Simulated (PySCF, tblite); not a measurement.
# C6H11GaGe: geometry, infrared bands and NMR shifts

Aim: predict the infrared bands and NMR shifts of C6H11GaGe (`C#[C][Ga]([CH]=C)[CH2][CH2][GeH3]`).

The runs use tblite 0.8.0 and PySCF 2.14.0, with density-fitted response routines of our own; the level of theory stands in each step. All values are computed, except where a source is named. Atoms are numbered from 0 throughout.

## Step 1: The starting structure

19 atoms, charge 0, multiplicity 1; geometry from: force field or distance geometry start.

Bonds of the start (Å): C0–C1 1.21, C1–Ga2 2.17, Ga2–C3 1.86, C3–C4 1.33, Ga2–C5 1.94, C5–C6 1.53, C6–Ge7 1.95, C0–H8 1.06, C3–H9 1.08, C4–H10 1.09, C4–H11 1.09, C5–H12 1.11, C5–H13 1.11, C6–H14 1.12, C6–H15 1.11, Ge7–H16 1.55, Ge7–H17 1.53, Ge7–H18 1.55.

## Step 2: Geometry optimisation with GFN2-xTB

Job settings and geometry (Å):

```
{"job": {"kind": "relax", "xc": "GFN2-xTB", "basis": "xTB"}, "charge": 0, "multiplicity": 1}
C     -1.869400     2.856000     0.601200
C     -1.544000     1.695300     0.521300
Ga    -0.944600    -0.386000     0.441000
C     -2.329200    -1.567800     0.050000
C     -3.635700    -1.297600     0.011700
C      0.820100    -0.540000    -0.355200
C      1.655200     0.173400     0.713100
Ge     3.503800     0.122200     0.104100
H     -2.171900     3.872000     0.648300
H     -2.021800    -2.586900    -0.128400
H     -3.929000    -0.259900     0.201600
H     -4.390700    -2.052900    -0.223400
H      0.698100     0.201400    -1.167400
H      1.351700    -1.428800    -0.757900
H      1.571600    -0.343400     1.700600
H      1.334300     1.234700     0.810800
H      3.522500    -0.136600    -1.420400
H      4.171700     1.473600     0.390100
H      4.197500    -1.019600     0.881700
```

The run is started by

```sh
$ OMP_NUM_THREADS=1 python probes_run.py task.json out
```

This one command runs all jobs of the session in turn.

What it wrote:

```text
step      E/eV     max force
  0    -581.26942    2.970
  1    -581.49244    1.917
  2    -581.65049    3.219
  3    -581.73470    2.069
  4    -581.81207    1.060
  5    -581.86921    0.578
  6    -581.93584    0.971
  7    -581.99967    1.009
  8    -582.07205    1.063
  9    -582.11224    0.661
 10    -582.13516    0.398
 11    -582.15293    0.373
 12    -582.16788    0.373
 13    -582.17827    0.225
 14    -582.18735    0.260
 15    -582.19610    0.274
 16    -582.20385    0.249
 17    -582.20978    0.163
 18    -582.21471    0.206
 19    -582.22045    0.229
 20    -582.22738    0.213
 21    -582.23385    0.219
 22    -582.23898    0.193
 23    -582.24344    0.202
 24    -582.24764    0.243
 25    -582.25154    0.186
 26    -582.25498    0.161
 27    -582.25797    0.115
 28    -582.26063    0.173
 29    -582.26286    0.145
 30    -582.26462    0.112
 31    -582.26615    0.102
 32    -582.26764    0.127
 33    -582.26905    0.135
 34    -582.27031    0.088
 35    -582.27151    0.088
 36    -582.27286    0.112
 37    -582.27443    0.149
 38    -582.27598    0.125
 39    -582.27720    0.070
 40    -582.27818    0.074
 41    -582.27928    0.101
 42    -582.28086    0.135
 43    -582.28286    0.119
 44    -582.28493    0.109
 45    -582.28695    0.122
 46    -582.28916    0.132
 47    -582.29141    0.164
 48    -582.29282    0.458
 49    -582.29501    0.112
 50    -582.29697    0.117
 51    -582.30055    0.155
 52    -582.30371    0.186
 53    -582.30744    0.169
 54    -582.30973    0.126
 55    -582.31165    0.147
 56    -582.31370    0.155
 57    -582.31579    0.131
 58    -582.31797    0.147
 59    -582.31936    0.095
 60    -582.32140    0.137
 61    -582.32569    0.173
 62    -582.32968    0.193
 63    -582.33158    0.133
 64    -582.33343    0.123
 65    -582.33423    0.107
 66    -582.33591    0.065
 67    -582.33735    0.080
 68    -582.33916    0.092
 69    -582.34022    0.070
 70    -582.34101    0.067
 71    -582.34178    0.058
 72    -582.34266    0.068
 73    -582.34352    0.083
 74    -582.34434    0.072
 75    -582.34521    0.086
 76    -582.34616    0.120
 77    -582.34713    0.124
 78    -582.34800    0.100
 79    -582.34868    0.057
 80    -582.34924    0.055
 81    -582.34981    0.089
 82    -582.35047    0.116
 83    -582.35129    0.127
 84    -582.35221    0.073
 85    -582.35303    0.062
 86    -582.35364    0.072
 87    -582.35405    0.047
 88    -582.35431    0.035
 89    -582.35452    0.024
 90    -582.35466    0.046
 91    -582.35482    0.030
 92    -582.35493    0.022
 93    -582.35501    0.018
 94    -582.35506    0.024
 95    -582.35511    0.027
 96    -582.35518    0.024
 97    -582.35526    0.026
 98    -582.35533    0.025
 99    -582.35540    0.032
100    -582.35548    0.030
101    -582.35557    0.028
102    -582.35566    0.029
103    -582.35572    0.019
104    -582.35577    0.023
105    -582.35582    0.018
106    -582.35588    0.021
107    -582.35597    0.024
108    -582.35610    0.033
109    -582.35625    0.060
110    -582.35639    0.043
111    -582.35651    0.037
112    -582.35660    0.019
113    -582.35666    0.023
114    -582.35676    0.040
115    -582.35688    0.043
116    -582.35702    0.044
117    -582.35716    0.024
118    -582.35729    0.026
119    -582.35741    0.028
120    -582.35758    0.029
121    -582.35783    0.041
122    -582.35809    0.030
123    -582.35829    0.031
124    -582.35845    0.028
125    -582.35861    0.029
126    -582.35877    0.030
127    -582.35892    0.023
128    -582.35902    0.021
129    -582.35909    0.019
130    -582.35915    0.016
131    -582.35919    0.014
132    -582.35923    0.013
133    -582.35925    0.013
134    -582.35928    0.012
135    -582.35932    0.014
136    -582.35937    0.016
137    -582.35942    0.018
138    -582.35947    0.017
139    -582.35950    0.014
140    -582.35954    0.011
141    -582.35958    0.013
142    -582.35962    0.016
143    -582.35968    0.021
144    -582.35975    0.025
145    -582.35981    0.019
146    -582.35986    0.014
147    -582.35990    0.015
148    -582.35995    0.021
149    -582.36002    0.037
150    -582.36012    0.037
151    -582.36026    0.038
152    -582.36043    0.035
153    -582.36062    0.035
154    -582.36084    0.051
155    -582.36107    0.067
156    -582.36127    0.049
157    -582.36145    0.040
158    -582.36162    0.032
159    -582.36181    0.034
160    -582.36201    0.041
161    -582.36221    0.032
162    -582.36232    0.052
163    -582.36252    0.047
164    -582.36264    0.031
165    -582.36279    0.030
166    -582.36288    0.019
167    -582.36299    0.014
168    -582.36304    0.016
169    -582.36311    0.016
170    -582.36320    0.021
171    -582.36329    0.022
172    -582.36339    0.024
173    -582.36352    0.031
174    -582.36367    0.032
175    -582.36387    0.024
176    -582.36402    0.030
177    -582.36419    0.049
178    -582.36440    0.041
179    -582.36465    0.035
180    -582.36457    0.062
181    -582.36494    0.020
182    -582.36502    0.015
183    -582.36510    0.026
184    -582.36516    0.033
185    -582.36522    0.012
186    -582.36528    0.012
187    -582.36531    0.018
188    -582.36533    0.015
189    -582.36534    0.010
190    -582.36536    0.009
```

Hardware: 1 thread of Arm Neoverse V2, shared host.

Step by step: (not every step is listed)

```tsv
step	energy from step 0 (eV)	largest force (eV/Å)
0	0.0000	2.9699
1	-0.2230	1.9167
2	-0.3811	3.2191
3	-0.4653	2.0691
4	-0.5426	1.0598
5	-0.5998	0.5778
6	-0.6664	0.9712
7	-0.7303	1.0086
8	-0.8026	1.0632
25	-0.9821	0.1859
42	-1.0114	0.1352
59	-1.0499	0.0949
76	-1.0767	0.1197
93	-1.0856	0.0178
110	-1.0870	0.0428
127	-1.0895	0.0233
144	-1.0903	0.0247
161	-1.0928	0.0317
178	-1.0950	0.0413
185	-1.0958	0.0120
186	-1.0959	0.0119
187	-1.0959	0.0181
188	-1.0959	0.0152
189	-1.0959	0.0102
190	-1.0959	0.0091
```

Distances of close pairs at the start and the end, largest changes first:

```tsv
bond	before (Å)	after (Å)	change (Å)
C1–Ga2	2.167	1.985	-0.183
Ga2–C3	1.862	2.031	+0.169
Ga2–C5	1.942	2.060	+0.118
Ge7–H16	1.546	1.497	-0.049
Ge7–H18	1.546	1.497	-0.048
Ge7–H17	1.534	1.497	-0.037
C6–Ge7	1.947	1.974	+0.027
C6–H14	1.118	1.095	-0.023
```

The next job starts from the end point, and lists it.

## Step 3: Vibrational analysis with GFN2-xTB

Job settings and geometry (Å):

```
{"job": {"kind": "ir", "xc": "GFN2-xTB", "basis": "xTB"}, "charge": 0, "multiplicity": 1}
C     -1.817458     2.484274     1.103212
C     -1.545336     1.372982     0.713463
Ga    -1.047253    -0.435660     0.065638
C     -2.637107    -1.650368    -0.280628
C     -3.853266    -1.165342    -0.059208
C      0.976202    -0.753429    -0.153405
C      1.695333     0.513746     0.313524
Ge     3.649590     0.361372     0.079269
H     -2.063224     3.452903     1.444547
H     -2.527598    -2.672801    -0.641198
H     -3.987894    -0.149907     0.299146
H     -4.761966    -1.732944    -0.218399
H      1.223149    -0.970626    -1.200700
H      1.308365    -1.621845     0.429383
H      1.468188     0.710356     1.366304
H      1.331181     1.381681    -0.246296
H      3.987262     0.116085    -1.358554
H      4.405973     1.575867     0.520045
H      4.186056    -0.807092     0.846724
```

What it wrote:

```text
mode    cm-1     km/mol
  1      26.0      0.15
  2      38.6      0.31
  3      41.9      0.15
  4      67.1      0.17
  5      85.3      0.25
  6     102.7      0.74
  7     126.1      0.01
  8     127.6      1.26
  9     140.4      1.21
 10     188.1     16.86
 11     199.0     10.38
 12     270.0     52.32
 13     387.6     21.48
 14     396.9     10.24
 15     448.7     49.97
 16     460.1    119.57
 17     483.8     35.41
 18     528.7     71.68
 19     592.5     56.42
 20     632.7     25.30
 21     676.8     29.10
 22     679.3     28.39
 23     752.1     53.92
 24     773.6    590.67
 25     855.3     90.07
 26     867.1    127.42
 27     915.4     13.68
 28     956.1      5.25
 29    1007.2     38.98
 30    1019.9      3.57
 31    1022.6     15.86
 32    1105.1     29.33
 33    1210.1     49.53
 34    1230.3     16.16
 35    1232.9      0.60
 36    1391.3      0.46
 37    1444.0      1.29
 38    1448.8      1.03
 39    1617.8      3.04
 40    1967.3    197.97
 41    2059.2    496.21
 42    2060.8    467.90
 43    2133.4     20.49
 44    2875.3     38.25
 45    2892.9     50.96
 46    2906.4     41.03
 47    2924.1     13.19
 48    2944.5     66.21
 49    3004.7     18.14
 50    3031.6    103.81
 51    3307.5      7.09
```

Hardware: 1 thread of Arm Neoverse V2, shared host.

Which atoms move in the most intense modes:

```tsv
cm⁻¹	km/mol	atoms
460	119.6	H17 35 %, C5 15 %, H18 12 %, H16 11 %
774	590.7	H16 33 %, H18 32 %, H17 31 %
855	90.1	H17 49 %, H16 23 %, H18 23 %
867	127.4	H18 44 %, H16 43 %, H17 11 %
1967	198.0	H17 38 %, H18 31 %, H16 30 %
2059	496.2	H17 54 %, H18 41 %
2061	467.9	H16 65 %, H18 27 %
3032	103.8	H11 83 %
```

## Step 4: Shielding tensors: PBE0/pcSseg-1

Same as in step 3 but for these lines:

```diff
@@ -1,2 +1,2 @@
-{"job": {"kind": "ir", "xc": "GFN2-xTB", "basis": "xTB"}, "charge": 0, "multiplicity": 1}
+{"job": {"kind": "nmr", "xc": "PBE0", "basis": "pcSseg-1"}, "charge": 0, "multiplicity": 1}
 C     -1.817458     2.484274     1.103212
```

Method: GIAO PBE0/pcSseg-1 NMR shielding, non-relativistic, gas phase.

What it wrote:

```text
coarse grid: 73104 points
cycle   1  E = -4235.5731092384  dE = -6.964e-01  |g| = 1.365e+00  |ddm| = 4.224e+00
cycle   2  E = -4235.4713887643  dE =  1.017e-01  |g| = 1.540e+00  |ddm| = 1.814e+00
cycle   3  E = -4235.7459420527  dE = -2.746e-01  |g| = 1.413e-01  |ddm| = 1.161e+00
cycle   4  E = -4235.7480811736  dE = -2.139e-03  |g| = 6.464e-02  |ddm| = 1.331e-01
cycle   5  E = -4235.7487448226  dE = -6.636e-04  |g| = 1.905e-02  |ddm| = 5.450e-02
cycle   6  E = -4235.7488272726  dE = -8.245e-05  |g| = 6.404e-03  |ddm| = 1.606e-02
cycle   7  E = -4235.7488353124  dE = -8.040e-06  |g| = 2.130e-03  |ddm| = 5.455e-03
final grid: 152672 points
cycle   8  E = -4235.7487848778  dE =  3.096e-06  |g| = 4.050e-03  |ddm| = 4.597e-03
cycle   9  E = -4235.7487713803  dE =  1.350e-05  |g| = 8.230e-03  |ddm| = 8.734e-03
cycle  10  E = -4235.7487890338  dE = -1.765e-05  |g| = 7.776e-04  |ddm| = 5.844e-03
cycle  11  E = -4235.7487891817  dE = -1.480e-07  |g| = 7.377e-05  |ddm| = 5.708e-04
cycle  12  E = -4235.7487891830  dE = -1.215e-09  |g| = 1.284e-05  |ddm| = 6.179e-05
cycle  13  E = -4235.7487891830  dE = -3.274e-11  |g| = 2.774e-06  |ddm| = 1.245e-05
converged SCF energy = -4235.7487891830

GIAO shielding tensors (ppm)
atom      isotropic    diamagn.    paramagn.     s11        s22        s33       span
  0 C       78.601     261.311    -182.710    -11.245      2.999    244.048    255.293
  1 C       90.039     267.694    -177.656    -14.342     -1.380    285.838    300.181
  2 Ga    1264.552    2638.556   -1374.004   1062.140   1289.648   1441.869    379.729
  3 C       33.233     259.955    -226.722    -82.460     14.258    167.900    250.361
  4 C       36.580     252.736    -216.156    -86.954     36.224    160.468    247.422
  5 C      165.651     254.317     -88.666    148.779    163.155    185.018     36.239
  6 C      174.937     249.083     -74.146    166.309    172.079    186.424     20.115
  7 Ge    1560.151    2753.361   -1193.209   1486.431   1493.688   1700.335    213.904
  8 H       29.496      33.663      -4.167     23.884     24.964     39.640     15.757
  9 H       24.629      30.655      -6.026     21.994     24.047     27.845      5.851
 10 H       24.831      30.707      -5.876     22.110     22.514     29.870      7.760
 11 H       24.683      25.773      -1.090     22.309     23.999     27.740      5.431
 12 H       30.484      33.019      -2.535     24.833     31.062     35.557     10.724
 13 H       30.402      32.703      -2.302     24.827     30.831     35.547     10.720
 14 H       30.110      31.922      -1.812     23.898     30.751     35.681     11.783
 15 H       29.961      32.369      -2.408     23.338     30.670     35.876     12.539
 16 H       28.361      28.386      -0.024     21.883     23.641     39.560     17.677
 17 H       27.983      27.907       0.076     20.972     22.579     40.397     19.425
 18 H       28.347      28.309       0.039     21.851     23.593     39.598     17.747
```

Run time: 63 s. Hardware: 1 thread of Arm Neoverse V2, shared host; peak memory 1.2 GiB.

Shifts follow as δ = σ(reference) − σ, with reference shieldings (ppm) from runs at the same level and on the same kind of geometry: ¹H TMS 31.72, ¹³C TMS 186.9, ⁷³Ge GeMe4 1331. The references are single molecules in the gas phase. Atoms listed in one row are averaged.

```tsv
atoms	environment	σ (ppm)	δ (ppm)
C3	alkene CH	33.2	153.7
C4	terminal =CH2 carbon	36.6	150.3
C0	terminal alkyne carbon	78.6	108.3
C1	alkyne carbon	90.0	96.9
C5	sp3 CH2 bonded to Ga	165.7	21.3
C6	sp3 CH2 bonded to Ge	174.9	12.0
H9	hydrogen on an alkene CH	24.63	7.09
H11	hydrogen on a terminal =CH2 carbon	24.68	7.03
H10	hydrogen on a terminal =CH2 carbon	24.83	6.89
H16, H17, H18	hydrogen on a germanium bonded to C	28.23	3.49
H8	hydrogen on a terminal alkyne carbon	29.50	2.22
H14, H15	hydrogen on an sp3 CH2 bonded to Ge	30.04	1.68
H12, H13	hydrogen on an sp3 CH2 bonded to Ga	30.44	1.27
Ga2	Ga bonded to 3 C	1265	–
Ge7	germanium bonded to C, 3 H	1560	-229
```

The run also stored atomic charges by several schemes (e):

```tsv
atoms	Mulliken	IAO	Hirshfeld	ESP fit
C0	-0.25	-0.21	-0.10	-0.41
C1	-0.25	-0.31	-0.20	-0.22
Ga2	1.07	0.76	0.50	0.82
C3	-0.56	-0.41	-0.17	-0.58
C4	-0.13	-0.25	-0.09	-0.13
C5	-0.61	-0.51	-0.18	-0.54
C6	-0.49	-0.47	-0.15	0.18
Ge7	0.26	0.47	0.29	0.17
```

Mayer bond orders: C0–C1 2.65, C1–Ga2 0.70, Ga2–C3 0.81, C3–C4 1.93, Ga2–C5 0.84, C5–C6 0.99, C6–Ge7 0.93.

## Step 5: Outcome

```
                                                              quantity                                         value
                             strongest single infrared mode (GFN2-xTB)                          774 cm⁻¹, 591 km/mol
                                          zero-point energy (GFN2-xTB)                                 82.4 kcal/mol
                                ¹³C shifts against TMS (PBE0/pcSseg-1)     153.7, 150.3, 108.3, 96.9, 21.3, 12.0 ppm
¹H shifts against TMS (PBE0/pcSseg-1, means over atoms taken as alike)  7.09, 7.03, 6.89, 3.49, 2.22, 1.68, 1.27 ppm
                             ⁷³Ge shifts against GeMe4 (PBE0/pcSseg-1)                                      -229 ppm
                                      shieldings of Ga (PBE0/pcSseg-1)                                Ga2 1264.6 ppm
```

The optimisation took 190 steps and gained 1.096 eV; among the close pairs (by a distance rule), C1–Ga2 changed most, from 2.167 to 1.985 Å. No mode is imaginary among the 51: a minimum at this level. The strongest single mode, at 774 cm⁻¹, has its largest shares on H16, H18 and H17 (the list is cut at 3 atoms). GFN2-xTB is a fitted tight-binding method: band positions and strengths are rough. Its intensities can rank the bands wrongly. C3 (alkene CH) lies farthest downfield among carbon, at 153.7 ppm; the olefinic region. The most deshielded hydrogen is H9 (hydrogen on an alkene CH), at 7.09 ppm: attached to an sp2 carbon and in the plane of the double bond. At PBE0/pcSseg-1: The largest span, 380 ppm, is at Ga2, where the paramagnetic term is -1374 ppm. Spin-orbit coupling is left out, which matters for shieldings and couplings at and beside the heavy atoms.
